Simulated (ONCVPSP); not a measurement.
# Nickel: generating and testing an ONCV potential

Task: generate the file, and judge it by its errors in other configurations, its logarithmic derivatives, its ghosts and its cutoff.

Program: ONCVPSP 4.0.1. Reference atom: PBE, scalar-relativistic, spherical and spin-unpolarised. All values are calculated.

**1. The atom and the settings**

Typed settings, in words:

| Quantity | Value |
| --- | --- |
| element | nickel (Ni, Z = 28) |
| type | optimised norm-conserving Vanderbilt (ONCV) |
| frozen core | [Ne] |
| valence charge | 18 |
| reference configuration | 3s2 3p6 3d8 4s2 |
| partial waves | 3s+4s: rc 1.05 bohr, ncon 5, nbas 10, qcut 11.7 1/bohr, 2 projectors; 3p: rc 0.70 bohr, ncon 4, nbas 7, qcut 11.7 1/bohr, 3 projectors, debl 3.7 Ha; 3d: rc 1.65 bohr, ncon 3, nbas 7, qcut 8.3 1/bohr, 2 projectors, debl 2.7 Ha |
| local potential | polynomial inside 0.70 bohr (lpopt 5, dvloc0 1 Ha) |
| core correction | Teter function, fcfact 1.5, rcfact 1.05 |

The outer shells as boxes (Hund's rule for the drawing; the calculation is spin-unpolarised):

```
[Ne] core
3s [↑↓]
3p [↑↓][↑↓][↑↓]
3d [↑↓][↑↓][↑↓][↑ ][↑ ]
4s [↑↓]
```

The nodes and maxima of the atom's own shells, from an earlier all-electron run, set the scale for the radii.

All-electron outer shells of the reference configuration (PBE, scalar-relativistic, ld1.x):

| shell | level (eV) | outermost node (bohr) | outermost maximum (bohr) |
| --- | --- | --- | --- |
| 2p | -844.68 | – | 0.16 |
| 3s | -111.06 | 0.30 | 0.64 |
| 3p | -71.39 | 0.27 | 0.65 |
| 3d | -8.87 | – | 0.63 |
| 4s | -5.64 | 0.92 | 2.24 |
| 4p | -1.22 | 1.00 | 3.17 |

**2. Generation**

File Ni.dat:

```
# ATOM AND REFERENCE CONFIGURATION
# atsym  z   nc   nv     iexc    psfile
  Ni 28.00    3    4        4      upf
#
#   n    l    f
    1    0    2.00
    2    0    2.00
    2    1    6.00
    3    0    2.00
    3    1    6.00
    3    2    8.00
    4    0    2.00
#
# PSEUDOPOTENTIAL AND OPTIMIZATION
# lmax
    2
#
#   l,   rc,      ep,       ncon, nbas, qcut
    0    1.05    0.00    5   10   11.70
    1    0.70    0.00    4    7   11.70
    2    1.65    0.00    3    7    8.30
#
# LOCAL POTENTIAL
# lloc, lpopt,  rc(5),   dvloc0
    4    5    0.70    1.00
#
# VANDERBILT-KLEINMAN-BYLANDER PROJECTORs
# l, nproj, debl
    0    2    2.10
    1    3    3.70
    2    2    2.70
#
# MODEL CORE CHARGE
# icmod, fcfact, rcfact
    3    1.50    1.05
#
# LOG DERIVATIVE ANALYSIS
# epsh1, epsh2, depsh
   -6.00    5.00    0.04
#
# OUTPUT GRID
# rlmax, drl
    6.00    0.01
#
# TEST CONFIGURATIONS
# ncnf
    4
# nvcnf
#   n    l    f
    4
    3    0    2.00
    3    1    6.00
    3    2    8.00
    4    0    1.00
#
    4
    3    0    2.00
    3    1    6.00
    3    2    8.00
    4    0    0.00
#
    4
    3    0    2.00
    3    1    6.00
    3    2    7.00
    4    0    0.00
#
    4
    3    0    2.00
    3    1    5.00
    3    2    8.00
    4    0    2.00
#
```

Launch:

```sh
$ oncvpsp.x < Ni.dat > Ni.out
```

Output in Ni.out (without the consistency checks and plot data):

```text
ONCVPSP  (Optimized Norm-Conservinng Vanderbilt PSeudopotential)
scalar-relativistic version 4.0.1

#   n    l    f        energy (Ha)
    1    0    2.00    -3.0179302E+02
    2    0    2.00    -3.6081658E+01
    2    1    6.00    -3.1041524E+01
    3    0    2.00    -4.0813551E+00
    3    1    6.00    -2.6234603E+00
    3    2    8.00    -3.2611809E-01
    4    0    2.00    -2.0737762E-01

Reference configufation results
  iterations    31
  all-electron total energy (Ha)   -1.52053716D+03

Begin loop to  construct optimized pseudo wave functions
and semi-local pseudopoentials for all angular momenta

Calculating optimized projector #   1

 for l=   0

    Fraction of norm inside rc  0.869750
    Optimizing pswf for qcut=  11.71 a_B^-1,  ecut=  68.62 Ha
    Residual kinetic energy error=  2.88D-05 Ha

    Energy error per electron        Cutoff
         Ha          eV             Ha
         0.01000     0.27211       43.60
         0.00100     0.02721       54.70
         0.00010     0.00272       63.42
         0.00001     0.00027      157.29

Calculating optimized projector #   2

 for l=   0

    Fraction of norm inside rc  0.027763
    Optimizing pswf for qcut=  11.71 a_B^-1,  ecut=  68.62 Ha
    Residual kinetic energy error=  4.66D-06 Ha

    Energy error per electron        Cutoff
         Ha          eV             Ha
         0.01000     0.27211       29.26
         0.00100     0.02721       45.47
         0.00010     0.00272       56.51
         0.00001     0.00027       65.59

   Wellstate for l =  1  n =  5
     eigenvalue =   1.0765
     asymptotic potential =   1.5765
     half-point radius =  4.0830

   Wellstate for l =  1  n =  5
     eigenvalue =   4.7765
     asymptotic potential =   5.2765
     half-point radius =  1.9015

Calculating optimized projector #   1

 for l=   1

    Fraction of norm inside rc  0.451575
    Optimizing pswf for qcut=  11.72 a_B^-1,  ecut=  68.68 Ha
    Residual kinetic energy error=  2.07D-03 Ha

    Energy error per electron        Cutoff
         Ha          eV             Ha
         0.01000     0.27211       32.31
         0.00100     0.02721       91.08
         0.00010     0.00272      261.14
         0.00001     0.00027      307.15

Calculating optimized projector #   2

 for l=   1

    Fraction of norm inside rc  0.023882
    Optimizing pswf for qcut=  11.72 a_B^-1,  ecut=  68.68 Ha
    Residual kinetic energy error=  1.94D-04 Ha

    Energy error per electron        Cutoff
         Ha          eV             Ha
         0.01000     0.27211       22.73
         0.00100     0.02721       32.78
         0.00010     0.00272      118.09
         0.00001     0.00027      380.94

Calculating optimized projector #   3

 for l=   1

    Fraction of norm inside rc  0.040206
    Optimizing pswf for qcut=  11.72 a_B^-1,  ecut=  68.68 Ha
    Residual kinetic energy error=  7.39D-04 Ha

    Energy error per electron        Cutoff
         Ha          eV             Ha
         0.01000     0.27211       28.20
         0.00100     0.02721       60.54
         0.00010     0.00272      164.64
         0.00001     0.00027      520.38

   Wellstate for l =  2  n =  5
     eigenvalue =   2.3739
     asymptotic potential =   2.8739
     half-point radius =  3.2554

Calculating optimized projector #   1

 for l=   2

    Fraction of norm inside rc  0.874242
    Optimizing pswf for qcut=   8.29 a_B^-1,  ecut=  34.40 Ha
    Residual kinetic energy error=  8.11D-05 Ha

    Energy error per electron        Cutoff
         Ha          eV             Ha
         0.01000     0.27211       26.09
         0.00100     0.02721       30.08
         0.00010     0.00272       34.92
         0.00001     0.00027       98.13

Calculating optimized projector #   2

 for l=   2

    Fraction of norm inside rc  0.167138
    Optimizing pswf for qcut=   8.29 a_B^-1,  ecut=  34.40 Ha
    Residual kinetic energy error=  6.62D-04 Ha

    Energy error per electron        Cutoff
         Ha          eV             Ha
         0.01000     0.27211       28.22
         0.00100     0.02721       33.81
         0.00010     0.00272       84.74
         0.00001     0.00027      145.43

Construct Vanderbilt / Kleinmman-Bylander projectors

B matrix Hermiticity error, ll=   0
   1   2    4.3013E-04

  Orthonormal projector coefficients  2.6455E+01  3.3336E+00

B matrix Hermiticity error, ll=   1
   1   2   -4.0816E-04
   1   3   -1.2130E-03
   2   3   -1.6209E-04

  Orthonormal projector coefficients -3.3329E+02  1.3026E+01  2.4673E+00

B matrix Hermiticity error, ll=   2
   1   2   -2.5249E-04

  Orthonormal projector coefficients -6.1415E+00 -3.3222E+00

Model core correction analysis
  based on d2Exc/dn_idn_j

d2excae - all-electron derivatives

   -4.366262D-02   -4.047965D-02   -2.932659D-02   -1.880464D-03
   -4.047985D-02   -3.883720D-02   -2.894607D-02   -2.235711D-03
   -2.932700D-02   -2.894630D-02   -2.657990D-02   -6.554948D-03
   -1.880311D-03   -2.235406D-03   -6.553522D-03   -3.205955D-02

d2excps - pseudofunction derivatives with no core correction

   -4.831286D-02   -4.520000D-02   -2.626988D-02   -2.359444D-03
   -4.520033D-02   -4.283517D-02   -2.661595D-02   -2.658574D-03
   -2.627009D-02   -2.661606D-02   -2.791075D-02   -6.198027D-03
   -2.359320D-03   -2.658337D-03   -6.196617D-03   -3.187982D-02

rms 2nd derivative error    2.676236E-03

rmatch, rhocmatch    0.3941   42.9415

Teter function model core charge with specified parameters

d2excps - pseudofunction derivatives with core correction

   -4.689026D-02   -4.433272D-02   -2.629084D-02   -2.258885D-03
   -4.433290D-02   -4.230198D-02   -2.661236D-02   -2.598018D-03
   -2.629107D-02   -2.661250D-02   -2.788738D-02   -6.200981D-03
   -2.258793D-03   -2.597779D-03   -6.199570D-03   -3.187261D-02

rms 2nd derivative error    2.291071E-03

Pseudoatom total energy -160.866648

Diagnostic tests using Vanderbilt-Kleinman-Bylander pseudopotentials
  1 or more projectors used as specified by nproj input data

   l    rcore       rmatch      e in        delta e   norm test  slope test

   0   1.0512465   1.0831647  -4.0813551  -0.0000051   1.0002111   1.0002181
   0   1.0512465   1.0831647  -0.2073776   0.0000096   1.0000901   1.0000756

   1   0.7041090   0.7254872  -2.6234603  -0.0000661   1.0002077   1.0003652
   1   0.7041090   0.7254872   1.0765397   0.0001081   1.0005963   1.0005963
   1   0.7041090   0.7254872   4.7765397   0.0001134   1.0007964   1.0007964

   2   1.6563462   1.7066364  -0.3261181  -0.0000752   1.0000039   0.9999192
   2   1.6563462   1.7066364   2.3738819  -0.0003359   1.0001870   1.0001870

 Testing for bound ghosts
   n   l    E NL Schr. Eq   E Basis Diag.   E Cutoff

   1   0       -4.081360       -4.081329    405.65
   2   0       -0.207368        0.147070    405.65

       1                      -48.160868    607.92  WARNING - GHOST(-)
   2   1       -2.623526       -2.602140    607.92

   3   2       -0.326193       -0.325448     94.30

 Testing for highly-localized positive-energy ghosts
       l    <radius>/rc     E Basis Diag.   E Cutoff

       0        0.941664       22.694256    405.65  WARNING - GHOST(+)

       1        0.894279      197.903239    607.92  WARNING - GHOST(+)

Test configuration 0

   n   l     f        eae           eps        diff
   1   0  2.0000 -301.79302479
   2   0  2.0000  -36.08165790
   2   1  6.0000  -31.04152425
   3   0  2.0000   -4.08135507   -4.08136021   -5.15D-06
   3   1  6.0000   -2.62346029   -2.62352638   -6.61D-05
   3   2  8.0000   -0.32611809   -0.32619329   -7.52D-05
   4   0  2.0000   -0.20737762   -0.20736800    9.62D-06

    Total energies and differences
      AE_ref= -1.52053716D+03  AE_tst= -1.52053716D+03  dif=  0.00D+00
      PS_ref= -1.60866648D+02  PS_tst= -1.60866648D+02  dif=  9.38D-13
      PSP excitation error= -9.38D-13

Test configuration 1

   n   l     f        eae           eps        diff
   1   0  2.0000 -302.12970706
   2   0  2.0000  -36.41105929
   2   1  6.0000  -31.37153017
   3   0  2.0000   -4.41610021   -4.41721589   -1.12D-03
   3   1  6.0000   -2.95872329   -2.95960992   -8.87D-04
   3   2  8.0000   -0.65871516   -0.66040837   -1.69D-03
   4   0  1.0000   -0.48450941   -0.48429128    2.18D-04

    Total energies and differences
      AE_ref= -1.52053716D+03  AE_tst= -1.52019455D+03  dif=  3.43D-01
      PS_ref= -1.60866648D+02  PS_tst= -1.60524112D+02  dif=  3.43D-01
      PSP excitation error=  7.49D-05

Test configuration 2

   n   l     f        eae           eps        diff
   1   0  2.0000 -302.52322818
   2   0  2.0000  -36.79354193
   2   1  6.0000  -31.75492161
   3   0  2.0000   -4.80484065   -4.80832360   -3.48D-03
   3   1  6.0000   -3.34774717   -3.35057054   -2.82D-03
   3   2  8.0000   -1.04241554   -1.04684239   -4.43D-03

    Total energies and differences
      AE_ref= -1.52053716D+03  AE_tst= -1.51955692D+03  dif=  9.80D-01
      PS_ref= -1.60866648D+02  PS_tst= -1.59886680D+02  dif=  9.80D-01
      PSP excitation error=  2.74D-04

Test configuration 3

   n   l     f        eae           eps        diff
   1   0  2.0000 -303.27509033
   2   0  2.0000  -37.56643301
   2   1  6.0000  -32.52586860
   3   0  2.0000   -5.53382286   -5.52897264    4.85D-03
   3   1  6.0000   -4.06840434   -4.06414215    4.26D-03
   3   2  7.0000   -1.72953876   -1.71719434    1.23D-02

    Total energies and differences
      AE_ref= -1.52053716D+03  AE_tst= -1.51818005D+03  dif=  2.36D+00
      PS_ref= -1.60866648D+02  PS_tst= -1.58511911D+02  dif=  2.35D+00
      PSP excitation error=  2.38D-03

Test configuration 4

   n   l     f        eae           eps        diff
   1   0  2.0000 -302.59436246
   2   0  2.0000  -36.77440340
   2   1  6.0000  -31.74610675
   3   0  2.0000   -4.71125229   -4.74470315   -3.35D-02
   3   1  5.0000   -3.24625706   -3.27554035   -2.93D-02
   3   2  8.0000   -0.91121179   -0.90631265    4.90D-03
   4   0  2.0000   -0.55467192   -0.55581490   -1.14D-03

    Total energies and differences
      AE_ref= -1.52053716D+03  AE_tst= -1.51761471D+03  dif=  2.92D+00
      PS_ref= -1.60866648D+02  PS_tst= -1.57928658D+02  dif=  2.94D+00
      PSP excitation error= -1.55D-02
```

Wall time 6.3 s (1 thread, shared host).

Partial waves on a coarse radial grid (AE all-electron, PS pseudo):

```
r (bohr)   3d AE   3d PS    3p AE   3p PS
   0.082  0.0600  0.0041  -0.5234  0.0474
   0.165  0.2591  0.0321  -0.5812  0.1875
   0.248  0.4978  0.1019  -0.1507  0.3990
   0.330  0.7002  0.2188   0.3676  0.6388
   0.413  0.8469  0.3800   0.7912  0.8757
   0.495  0.9352  0.5648   1.0604  1.0717
   0.578  0.9758  0.7540   1.1935  1.1928
   0.660  0.9801  0.9179   1.2214  1.2211
   0.742  0.9602  1.0386   1.1815  1.1812
   0.825  0.9245  1.1045   1.0997  1.0995
   0.908  0.8796  1.1120   0.9971  0.9969
   0.990  0.8308  1.0696   0.8885  0.8884
   1.072  0.7804  0.9918   0.7812  0.7810
   1.155  0.7297  0.8936   0.6786  0.6785
   1.238  0.6804  0.7915   0.5848  0.5847
   1.320  0.6339  0.6986   0.5018  0.5017
   1.402  0.5898  0.6204   0.4284  0.4284
   1.485  0.5480  0.5580   0.3637  0.3636
   1.568  0.5089  0.5103   0.3077  0.3076
   1.650  0.4729  0.4729   0.2602  0.2601
   1.733  0.4391  0.4391   0.2190  0.2190
   1.815  0.4081  0.4081   0.1845  0.1844
   1.898  0.3790  0.3790   0.1548  0.1548
   1.980  0.3524  0.3524   0.1300  0.1300
   2.062  0.3278  0.3278   0.1091  0.1090
   2.145  0.3047  0.3047   0.0912  0.0912
```

Densities times 4π (e/bohr³); a dash where the program caps the true core:

```
r (bohr)  pseudo valence  true core  model core
   0.082           6.497          –       56.86
   0.248            24.3          –       19.81
   0.413           44.16      31.41        1.83
   0.578           48.55      1.814    0.007307
   0.742           36.41     0.1022   0.0006836
   0.908           21.64   0.005548   6.127e-05
   1.072           11.02  0.0003166     3.2e-06
   1.238           5.077   1.79e-05           0
   1.402           2.437  1.031e-06           0
   1.568           1.338      1e-07           0
   1.733          0.8469          0           0
   1.898          0.5757          0           0
   2.062          0.4123          0           0
```

**3. The configuration tests of the same run**

Energies count from the reference configuration 3s2 3p6 3d8 4s2; the error is all-electron less pseudo.

| valence configuration | charge | ΔE all-electron (eV) | error AE − PS (meV) |
| --- | --- | --- | --- |
| 3s2 3p6 3d8 4s1 | +1 | 9.323 | +2.0 |
| 3s2 3p6 3d8 4s0 | +2 | 26.674 | +7.5 |
| 3s2 3p6 3d7 4s0 | +3 | 64.140 | +65 |
| 3s2 3p5 3d8 4s2 | +1 | 79.525 | -422 |

**4. Scattering by logarithmic derivatives**

Taken from the files of the generation run. The phase is arctan(r·R′/R) of the radial function R, unwrapped, with energies in Ha. A pole is an energy at which the radial function vanishes at the test radius. The pseudo phase is shifted by a multiple of π to meet the all-electron one at the reference energy. Levels narrower than the energy grid can be missing from the poles. The last column is the largest difference on the grid between −0.5 and +0.5 Ha.

```tsv
channel	radius (bohr)	reference (Ha)	poles AE	poles PS	window around the reference with phases within 0.05 rad (Ha)	largest difference near zero (rad)
s	1.06	-0.21	-2.29	-2.29	the whole range	0.000
p	0.71	-2.62	none	none	the whole range	0.000
d	1.68	-0.33	-0.00	-0.00	the whole range	0.001
```

Phases (rad) along the scan:

```
E (Ha)    d AE    d PS    p AE    p PS
 -5.96   1.365   1.365  -0.098  -0.098
 -5.40   1.353   1.352  -0.270  -0.270
 -4.84   1.338   1.337  -0.437  -0.437
 -4.28   1.320   1.319  -0.589  -0.589
 -3.72   1.297   1.296  -0.723  -0.723
 -3.16   1.267   1.266  -0.839  -0.839
 -2.60   1.224   1.223  -0.937  -0.937
 -2.04   1.157   1.156  -1.020  -1.020
 -1.48   1.026   1.024  -1.091  -1.091
 -0.92   0.602   0.599  -1.151  -1.151
 -0.36  -1.121  -1.121  -1.203  -1.202
  0.20  -1.696  -1.697  -1.247  -1.247
  0.76  -1.956  -1.957  -1.286  -1.286
  1.32  -2.315  -2.317  -1.321  -1.321
  1.88  -3.103  -3.104  -1.352  -1.352
  2.44  -3.944  -3.944  -1.379  -1.379
  3.00  -4.303  -4.304  -1.404  -1.404
  3.56  -4.467  -4.468  -1.427  -1.427
  4.12  -4.562  -4.563  -1.447  -1.447
  4.68  -4.626  -4.627  -1.466  -1.466
```

**5. Convergence and ghost test**

From the same output: the cutoffs (Ha) at which the residual kinetic energy of the hardest occupied pseudo-wave falls to 1 and 0.1 mHa per electron are 91 Ha and 261 Ha.

The program's own ghost test: GHOST(-) flagged for p at -1310.5 eV; GHOST(+) flagged for s at 617.5 eV, p at 5385.2 eV.

Cutoff (Ha) at which the first wave of each channel reaches a given error (Ha per electron):

```
  error      s      p     d
1.0e-02   43.6   32.3  26.1
3.2e-03   49.6   62.2  28.2
1.0e-03   54.7   91.1  30.1
3.2e-04   59.0  216.7  32.1
1.0e-04   63.4  261.1  34.9
3.2e-05   69.0  287.0  67.4
1.0e-05  157.3  307.1  98.1
```

**6. Results**

| quantity | value |
| --- | --- |
| cutoffs for 1 and 0.1 mHa per electron, occupied waves | 91 Ha and 261 Ha |
| bound ghosts | p at -1310.52 eV |
| GHOST(+) flags | s at 618 eV, p at 5385 eV |
| largest test error (AE − PS) | -422 meV, for 3s2 3p5 3d8 4s2 |
| largest phase difference near zero energy, channels read | 0.001 rad |
| rms error of d²Exc/dn², without and with the model core | 2.68 and 2.29 mHa |

In words: A bound ghost (p) makes it unfit for use: electrons can fall into a state that the atom doesn't have. The worst unpolarised test, 3s2 3p5 3d8 4s2, is off by 422 meV on 79.5 eV; by total energies transferability rates as poor. That test lies far up in energy; among those under 40 eV, nearer to bonding, the largest error is 7.5 meV. It counts as very hard, with 91 Ha needed at the looser tolerance. The tighter tolerance needs 261 Ha, and converged work needs a cutoff nearer that. At the looser tolerance the 3p wave is the slowest; 3s needs 55 Ha. Near zero energy the phases of the channels with partial waves agree within 0.001 rad. The program also flags highly localised states, GHOST(+) (s, p). These are tests on the free atom; a crystal test is still owed.
